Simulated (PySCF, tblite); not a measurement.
**C₇H₁₆BN: geometry, infrared bands and NMR shifts**

Wanted: the infrared bands and NMR shifts of C₇H₁₆BN (`CB(C)C/C=N\C(C)C`), by calculation.

Computed with tblite 0.8.0 and PySCF 2.14.0, with density-fitted response routines of our own, on a single molecule in the gas phase. Atoms are numbered from 0 throughout.

## 1. The molecule as given

25 atoms, charge 0, multiplicity 1; geometry from: force field or distance geometry start.

Bonds of the start (Å): C0–B1 1.57, B1–C2 1.58, B1–C3 1.60, C3–C4 1.49, C4–N5 1.28, N5–C6 1.42, C6–C7 1.49, C6–C8 1.54, C0–H9 1.13, C0–H10 1.10, C0–H11 1.12, C2–H12 1.09, C2–H13 1.13, C2–H14 1.09, C3–H15 1.11, C3–H16 1.10, C4–H17 1.10, C6–H18 1.12, C7–H19 1.12, C7–H20 1.12, C7–H21 1.09, C8–H22 1.12, C8–H23 1.10, C8–H24 1.13.

## 2. Optimising the geometry with GFN2-xTB

What the job is given:

```
{"job": {"kind": "relax", "xc": "GFN2-xTB", "basis": "xTB"}, "charge": 0, "multiplicity": 1}
C     -2.954300     1.032900    -0.062700
B     -2.133800    -0.285800     0.184400
C     -2.950800    -1.614800     0.440300
C     -0.585600    -0.281200    -0.227900
C     -0.038100     1.044600     0.157700
N      1.187000     1.242000     0.455400
C      2.058900     0.127200     0.437000
C      2.319500    -0.484100    -0.900100
C      3.408300     0.665400     0.945800
H     -3.070600     1.536400     0.942800
H     -2.484700     1.695700    -0.802100
H     -3.982900     0.713100    -0.370600
H     -2.741100    -2.004200     1.439000
H     -4.047200    -1.351700     0.421400
H     -2.803800    -2.287900    -0.403200
H     -0.620900    -0.298200    -1.334800
H     -0.045900    -1.134800     0.210200
H     -0.701900     1.924300     0.168400
H      1.790800    -0.685500     1.158100
H      3.400500    -0.425300    -1.194400
H      2.086700    -1.572200    -0.825700
H      1.740500    -0.082800    -1.733500
H      3.558500     0.391900     2.020800
H      4.236500     0.365800     0.287100
H      3.363400     1.793400     0.931800
```

Run with:

```sh
> OMP_NUM_THREADS=1 python probes_run.py task.json out
```

This one command runs all jobs of the session in turn.

What it wrote:

```text
step      E/eV     max force
  0    -740.93240    2.507
  1    -741.26813    2.167
  2    -741.39468    1.526
  3    -741.48040    0.513
  4    -741.55486    0.525
  5    -741.58962    0.468
  6    -741.63876    0.389
  7    -741.67097    0.338
  8    -741.69862    0.289
  9    -741.71580    0.266
 10    -741.72962    0.250
 11    -741.74148    0.252
 12    -741.75133    0.196
 13    -741.75862    0.175
 14    -741.76481    0.164
 15    -741.77129    0.155
 16    -741.77792    0.202
 17    -741.78295    0.149
 18    -741.78589    0.091
 19    -741.78785    0.088
 20    -741.78979    0.115
 21    -741.79195    0.127
 22    -741.79413    0.095
 23    -741.79634    0.103
 24    -741.79892    0.141
 25    -741.80189    0.152
 26    -741.80456    0.125
 27    -741.80645    0.081
 28    -741.80797    0.088
 29    -741.80981    0.130
 30    -741.81212    0.157
 31    -741.81445    0.116
 32    -741.81644    0.097
 33    -741.81854    0.111
 34    -741.82148    0.188
 35    -741.82562    0.217
 36    -741.83068    0.153
 37    -741.83653    0.161
 38    -741.84407    0.237
 39    -741.85472    0.426
 40    -741.85280    0.670
 41    -741.87383    0.381
 42    -741.88226    0.211
 43    -741.88927    0.224
 44    -741.89270    0.169
 45    -741.89813    0.232
 46    -741.90282    0.166
 47    -741.90591    0.142
 48    -741.90908    0.142
 49    -741.91261    0.141
 50    -741.91914    0.125
 51    -741.92132    0.105
 52    -741.92509    0.111
 53    -741.92836    0.114
 54    -741.93148    0.119
 55    -741.93427    0.102
 56    -741.93618    0.101
 57    -741.93816    0.087
 58    -741.93957    0.084
 59    -741.94102    0.080
 60    -741.94192    0.069
 61    -741.94266    0.065
 62    -741.94346    0.072
 63    -741.94469    0.086
 64    -741.94642    0.092
 65    -741.94857    0.101
 66    -741.95085    0.111
 67    -741.95355    0.114
 68    -741.95642    0.128
 69    -741.96040    0.144
 70    -741.96423    0.129
 71    -741.96772    0.139
 72    -741.97017    0.124
 73    -741.97286    0.127
 74    -741.97539    0.096
 75    -741.97740    0.085
 76    -741.97939    0.089
 77    -741.98102    0.117
 78    -741.98213    0.156
 79    -741.98388    0.098
 80    -741.98607    0.086
 81    -741.98868    0.092
 82    -741.99090    0.128
 83    -741.99376    0.141
 84    -741.99753    0.164
 85    -742.00119    0.156
 86    -741.99947    0.358
 87    -742.00470    0.097
 88    -742.00574    0.092
 89    -742.00939    0.096
 90    -742.01044    0.073
 91    -742.01191    0.064
 92    -742.01254    0.062
 93    -742.01328    0.060
 94    -742.01397    0.060
 95    -742.01465    0.057
 96    -742.01520    0.048
 97    -742.01569    0.069
 98    -742.01618    0.056
 99    -742.01675    0.058
100    -742.01744    0.065
101    -742.01821    0.068
102    -742.01917    0.065
103    -742.02005    0.055
104    -742.02072    0.054
105    -742.02118    0.046
106    -742.02160    0.046
107    -742.02206    0.043
108    -742.02257    0.043
109    -742.02300    0.060
110    -742.02336    0.074
111    -742.02389    0.069
112    -742.02460    0.070
113    -742.02559    0.065
114    -742.02664    0.068
115    -742.02753    0.064
116    -742.02832    0.069
117    -742.02922    0.064
118    -742.03028    0.082
119    -742.03152    0.099
120    -742.03310    0.082
121    -742.03494    0.078
122    -742.03667    0.068
123    -742.03814    0.087
124    -742.03951    0.110
125    -742.04133    0.107
126    -742.04368    0.122
127    -742.04595    0.110
128    -742.04717    0.084
129    -742.04839    0.067
130    -742.04929    0.073
131    -742.05019    0.076
132    -742.05088    0.058
133    -742.05154    0.052
134    -742.05228    0.074
135    -742.05350    0.096
136    -742.05489    0.104
137    -742.05650    0.088
138    -742.05820    0.076
139    -742.05987    0.082
140    -742.06141    0.092
141    -742.06286    0.122
142    -742.06417    0.129
143    -742.06609    0.113
144    -742.06822    0.114
145    -742.06980    0.085
146    -742.07088    0.085
147    -742.07206    0.072
148    -742.07318    0.056
149    -742.07432    0.061
150    -742.07522    0.072
151    -742.07612    0.081
152    -742.07718    0.082
153    -742.07844    0.111
154    -742.07927    0.088
155    -742.08034    0.076
156    -742.08117    0.064
157    -742.08196    0.044
158    -742.08273    0.060
159    -742.08347    0.060
160    -742.08419    0.071
161    -742.08501    0.061
162    -742.08589    0.053
163    -742.08636    0.053
164    -742.08686    0.051
165    -742.08737    0.038
166    -742.08794    0.039
167    -742.08826    0.036
168    -742.08876    0.041
169    -742.08925    0.043
170    -742.08969    0.055
171    -742.09029    0.089
172    -742.09120    0.065
173    -742.09309    0.077
174    -742.09511    0.095
175    -742.09640    0.109
176    -742.09819    0.097
177    -742.09969    0.062
178    -742.10087    0.063
179    -742.10184    0.084
180    -742.10295    0.067
181    -742.10435    0.079
182    -742.10524    0.081
183    -742.10003    0.190
184    -742.10636    0.054
185    -742.10674    0.041
186    -742.10750    0.045
187    -742.10775    0.032
188    -742.10814    0.033
189    -742.10836    0.033
190    -742.10863    0.029
191    -742.10884    0.031
192    -742.10900    0.032
193    -742.10911    0.024
194    -742.10922    0.018
195    -742.10930    0.015
196    -742.10936    0.014
197    -742.10941    0.012
198    -742.10944    0.012
199    -742.10947    0.012
200    -742.10950    0.012
201    -742.10953    0.010
202    -742.10954    0.008
```

Along the way: (not every step is listed)

```
step  energy from step 0 (eV)  largest force (eV/Å)
   0                   0.0000                2.5070
   1                  -0.3357                2.1669
   2                  -0.4623                1.5255
   3                  -0.5480                0.5133
   4                  -0.6225                0.5247
   5                  -0.6572                0.4681
   6                  -0.7064                0.3893
   7                  -0.7386                0.3380
   8                  -0.7662                0.2894
  26                  -0.8722                0.1247
  44                  -0.9603                0.1695
  62                  -1.0111                0.0724
  80                  -1.0537                0.0855
  98                  -1.0838                0.0556
 116                  -1.0959                0.0687
 134                  -1.1199                0.0737
 152                  -1.1448                0.0821
 170                  -1.1573                0.0551
 188                  -1.1757                0.0332
 197                  -1.1770                0.0122
 198                  -1.1770                0.0124
 199                  -1.1771                0.0121
 200                  -1.1771                0.0118
 201                  -1.1771                0.0104
 202                  -1.1771                0.0082
```

Distances of close pairs at the start and the end, largest changes first:

```
  bond  before (Å)  after (Å)  change (Å)
C8–H24       1.129      1.086      -0.042
 C0–H9       1.131      1.089      -0.041
C2–H13       1.128      1.087      -0.040
 C6–C7       1.493      1.530      +0.037
C7–H19       1.122      1.087      -0.035
C8–H22       1.119      1.088      -0.031
C0–H11       1.120      1.090      -0.030
C7–H20       1.115      1.088      -0.027
```

The final coordinates are the input of the step that follows.

## 3. Infrared spectrum with GFN2-xTB

What the job is given:

```
{"job": {"kind": "ir", "xc": "GFN2-xTB", "basis": "xTB"}, "charge": 0, "multiplicity": 1}
C     -3.281788     0.867824     0.138551
B     -2.073548    -0.143066     0.125295
C     -1.863749    -1.160358     1.311707
C     -1.029805    -0.112805    -1.069638
C     -0.089514     1.034775    -0.797319
N      1.092071     1.045480    -0.381349
C      1.865802    -0.121094    -0.052790
C      3.086205    -0.143377    -0.975190
C      2.300736     0.005941     1.408039
H     -3.306935     1.439018     1.065916
H     -3.285651     1.574969    -0.687539
H     -4.225755     0.323415     0.104671
H     -0.871962    -1.042192     1.747528
H     -2.590769    -1.060844     2.114286
H     -1.907492    -2.189858     0.956125
H     -1.520353     0.106231    -2.019234
H     -0.467170    -1.039791    -1.176065
H     -0.518198     2.016626    -0.983028
H      1.309337    -1.065091    -0.173448
H      3.734705    -0.978935    -0.723663
H      2.772896    -0.240190    -2.012380
H      3.641124     0.784686    -0.868454
H      1.432226     0.018603     2.063185
H      2.938720    -0.830231     1.684210
H      2.847933     0.934407     1.545797
```

What it wrote:

```text
mode    cm-1     km/mol
  1     -38.2      0.31
  2      23.7      0.39
  3      28.9      0.15
  4      52.4      0.13
  5      59.2      4.02
  6     111.1      1.28
  7     182.1      1.02
  8     183.1      0.65
  9     223.6      0.14
 10     257.8      0.77
 11     293.0      1.17
 12     323.0      1.85
 13     331.6      1.83
 14     387.6      0.25
 15     446.2      2.40
 16     538.8      6.54
 17     598.9      6.63
 18     701.0      1.91
 19     716.2      0.25
 20     835.6     13.72
 21     846.9     19.63
 22     862.8     20.07
 23     869.3      2.16
 24     881.5     43.17
 25     901.5     30.19
 26     940.3      1.34
 27     952.5      0.88
 28     979.5      0.57
 29    1000.6    136.87
 30    1093.7    113.96
 31    1135.2      5.86
 32    1149.7    277.55
 33    1160.0     48.03
 34    1168.3     79.12
 35    1177.1     74.55
 36    1204.7     55.87
 37    1306.4     15.13
 38    1316.8     16.23
 39    1352.5     34.49
 40    1383.9     43.31
 41    1389.0     12.81
 42    1392.6     11.25
 43    1405.4      5.63
 44    1475.2      0.23
 45    1480.4      0.87
 46    1486.8      2.28
 47    1488.3      0.36
 48    1489.4      2.60
 49    1491.2      0.71
 50    1493.4      1.19
 51    1497.1      1.01
 52    1504.8      3.19
 53    1752.1    215.93
 54    2827.4     73.55
 55    2976.0     12.42
 56    2983.9     50.82
 57    2997.5      0.46
 58    3000.0     38.99
 59    3004.7     59.82
 60    3015.0     22.81
 61    3017.2     31.08
 62    3026.8     27.81
 63    3030.9     16.84
 64    3033.4     39.63
 65    3035.2      3.71
 66    3035.5     90.43
 67    3036.6     57.97
 68    3048.1      5.35
 69    3051.5     46.91
```

Which atoms move in the most intense modes:

```
cm⁻¹  km/mol                                   atoms
1001   136.9              C3 31 %, C4 23 %, H15 13 %
1094   114.0    H15 37 %, H16 17 %, C4 15 %, C3 12 %
1150   277.6                                 B1 39 %
1168    79.1                       C6 20 %, H18 10 %
1177    74.5                        B1 27 %, C6 18 %
1752   215.9                        C4 52 %, N5 45 %
2827    73.5                                H18 93 %
3036    90.4  H19 36 %, H10 27 %, H23 13 %, H13 13 %
```

## 4. Nuclear shieldings: PBE0/pcSseg-1

The job, as its differences from that of step 3:

```diff
@@ -1,2 +1,2 @@
-{"job": {"kind": "ir", "xc": "GFN2-xTB", "basis": "xTB"}, "charge": 0, "multiplicity": 1}
+{"job": {"kind": "nmr", "xc": "PBE0", "basis": "pcSseg-1"}, "charge": 0, "multiplicity": 1}
 C     -3.281788     0.867824     0.138551
```

Level: GIAO PBE0/pcSseg-1 NMR shielding, non-relativistic, gas phase.

What it wrote:

```text
coarse grid: 19672 points
cycle   1  E = -355.3409057765  dE =  7.724e-01  |g| = 6.085e-01  |ddm| = 4.213e+00
cycle   2  E = -355.3080779854  dE =  3.283e-02  |g| = 7.277e-01  |ddm| = 1.203e+00
cycle   3  E = -355.4329128803  dE = -1.248e-01  |g| = 1.641e-01  |ddm| = 7.136e-01
cycle   4  E = -355.4385105387  dE = -5.598e-03  |g| = 4.053e-02  |ddm| = 1.502e-01
cycle   5  E = -355.4388755770  dE = -3.650e-04  |g| = 6.960e-03  |ddm| = 4.386e-02
cycle   6  E = -355.4388858449  dE = -1.027e-05  |g| = 2.642e-03  |ddm| = 1.011e-02
cycle   7  E = -355.4388875288  dE = -1.684e-06  |g| = 3.757e-04  |ddm| = 2.544e-03
final grid: 186608 points
cycle   8  E = -355.4889828170  dE = -5.818e-05  |g| = 1.012e-02  |ddm| = 3.331e-02
cycle   9  E = -355.4889784195  dE =  4.398e-06  |g| = 1.101e-02  |ddm| = 1.827e-02
cycle  10  E = -355.4890093088  dE = -3.089e-05  |g| = 1.012e-03  |ddm| = 9.792e-03
cycle  11  E = -355.4890095139  dE = -2.052e-07  |g| = 3.958e-04  |ddm| = 1.108e-03
cycle  12  E = -355.4890095461  dE = -3.217e-08  |g| = 9.301e-05  |ddm| = 3.422e-04
cycle  13  E = -355.4890095479  dE = -1.817e-09  |g| = 2.546e-05  |ddm| = 1.069e-04
cycle  14  E = -355.4890095481  dE = -1.465e-10  |g| = 3.343e-06  |ddm| = 2.720e-05
converged SCF energy = -355.4890095481

GIAO shielding tensors (ppm)
atom      isotropic    diamagn.    paramagn.     s11        s22        s33       span
  0 C      170.172     252.392     -82.220    150.656    174.017    185.843     35.186
  1 B       15.800     188.826    -173.027    -49.161    -22.936    119.496    168.657
  2 C      172.539     254.067     -81.528    153.687    177.900    186.030     32.343
  3 C      145.174     256.829    -111.655    100.146    157.166    178.208     78.062
  4 C       31.698     256.633    -224.935    -64.544     40.072    119.566    184.109
  5 N     -138.470     331.617    -470.087   -475.152   -163.827    223.569    698.721
  6 C      133.546     245.608    -112.062    112.688    136.863    151.088     38.400
  7 C      160.113     247.018     -86.905    143.227    151.693    185.420     42.194
  8 C      160.067     248.928     -88.861    143.732    151.997    184.471     40.739
  9 H       30.668      30.440       0.228     27.438     29.005     35.562      8.124
 10 H       30.498      31.578      -1.081     26.794     29.629     35.070      8.276
 11 H       30.737      27.962       2.775     26.844     29.190     36.178      9.334
 12 H       30.728      34.356      -3.628     25.778     29.982     36.425     10.647
 13 H       30.728      30.640       0.088     26.875     29.559     35.750      8.874
 14 H       30.993      31.344      -0.350     26.768     29.932     36.280      9.512
 15 H       29.295      32.975      -3.680     26.540     28.303     33.042      6.502
 16 H       28.316      35.881      -7.565     25.862     29.025     30.060      4.198
 17 H       24.117      33.622      -9.505     20.095     24.672     27.583      7.488
 18 H       27.655      35.844      -8.189     25.143     26.269     31.552      6.410
 19 H       30.638      29.562       1.076     26.788     28.384     36.743      9.955
 20 H       30.704      30.550       0.154     26.070     29.104     36.937     10.867
 21 H       30.242      30.179       0.063     27.096     28.408     35.223      8.127
 22 H       30.759      32.708      -1.948     25.722     29.978     36.577     10.855
 23 H       30.564      30.939      -0.375     26.986     28.265     36.440      9.454
 24 H       30.193      31.445      -1.253     27.123     28.377     35.079      7.956
```

It took 99 s on 1 thread of Arm Neoverse N1, shared host; peak memory 1.1 GiB.

Shifts follow as δ = σ(reference) − σ, with reference shieldings (ppm) from runs at the same level and on the same kind of geometry: 1H TMS 31.72, 13C TMS 186.9, 15N NH3 267.7, 11B BF3·OEt2 100.1. The references are single molecules in the gas phase, so shifts against H2O, NH3, PH3, H3PO4 or CFCl3 are not on the usual liquid scales and can be off by tens of ppm. Atoms listed in one row are averaged.

```
                       atoms                              environment  σ (ppm)  δ (ppm)  δ scaled to CDCl3
                          C4                               C=N carbon     31.7    155.2              149.6
                          C6                       sp3 CH bonded to N    133.5     53.4               50.2
                          C3                      sp3 CH2 bonded to B    145.2     41.8               38.8
                      C7, C8                            methyl carbon    160.1     26.8               24.3
                      C0, C2                methyl carbon bonded to B    171.4     15.6               13.3
                         H17                 hydrogen on a C=N carbon    24.12     7.60               7.27
                         H18        hydrogen on an sp3 CH bonded to N    27.65     4.06               3.94
                    H15, H16       hydrogen on an sp3 CH2 bonded to B    28.81     2.91               2.85
H19, H20, H21, H22, H23, H24              hydrogen on a methyl carbon    30.52     1.20               1.24
 H9, H10, H11, H12, H13, H14  hydrogen on a methyl carbon bonded to B    30.73     0.99               1.04
                          B1                      boron bonded to 3 C     15.8     84.3                  –
                          N5                           imine nitrogen   -138.5    406.2                  –
```

The scaled column applies a straight-line fit of computed shieldings to shifts measured in CDCl3 (root-mean-square error 0.16 ppm for H, 1.9 ppm for C).

Charges from the same density, by scheme (e):

```
 atoms  Mulliken    IAO  Hirshfeld  ESP fit
C0, C2     -0.50  -0.58      -0.20    -0.75
    B1      0.44   0.36       0.22     0.82
    C3     -0.40  -0.45      -0.15    -0.75
    C4      0.02   0.04       0.05     0.54
    N5     -0.38  -0.29      -0.14    -0.81
    C6     -0.21   0.01       0.02     0.85
C7, C8     -0.20  -0.41      -0.12    -0.62
```

Mayer bond orders: C0–B1 1.07, B1–C2 1.06, B1–C3 0.94, C3–C4 1.00, C4–N5 1.98, N5–C6 0.93, C6–C7 1.02, C6–C8 1.02.

## 5. What came out

| quantity | value |
| --- | --- |
| strongest single infrared mode (GFN2-xTB) | 1150 cm⁻¹, 278 km/mol |
| zero-point energy (GFN2-xTB) | 136.4 kcal/mol |
| 13C shifts against TMS (PBE0/pcSseg-1, means over atoms taken as alike) | 155.2, 53.4, 41.8, 26.8, 15.6 ppm |
| 1H shifts against TMS (PBE0/pcSseg-1, means over atoms taken as alike) | 7.60, 4.06, 2.91, 1.20, 0.99 ppm |
| 11B shifts against BF3·OEt2 (PBE0/pcSseg-1) | 84.3 ppm |
| 15N shifts against NH3 (PBE0/pcSseg-1) | 406.2 ppm |

Over 202 steps the energy fell by 1.177 eV; of the close pairs, C8–H24 changed most, 1.129 to 1.086 Å. The lowest mode is imaginary (38i cm⁻¹), so the xTB geometry is not a minimum. The strongest single mode, at 1150 cm⁻¹, is spread over many atoms; the largest shares are those of B1. Unscaled tight-binding wavenumbers are off by several per cent, some by more. Its intensities can rank the bands wrongly. At PBE0/pcSseg-1: The largest span, 699 ppm, is at N5, where the paramagnetic term is -470 ppm.
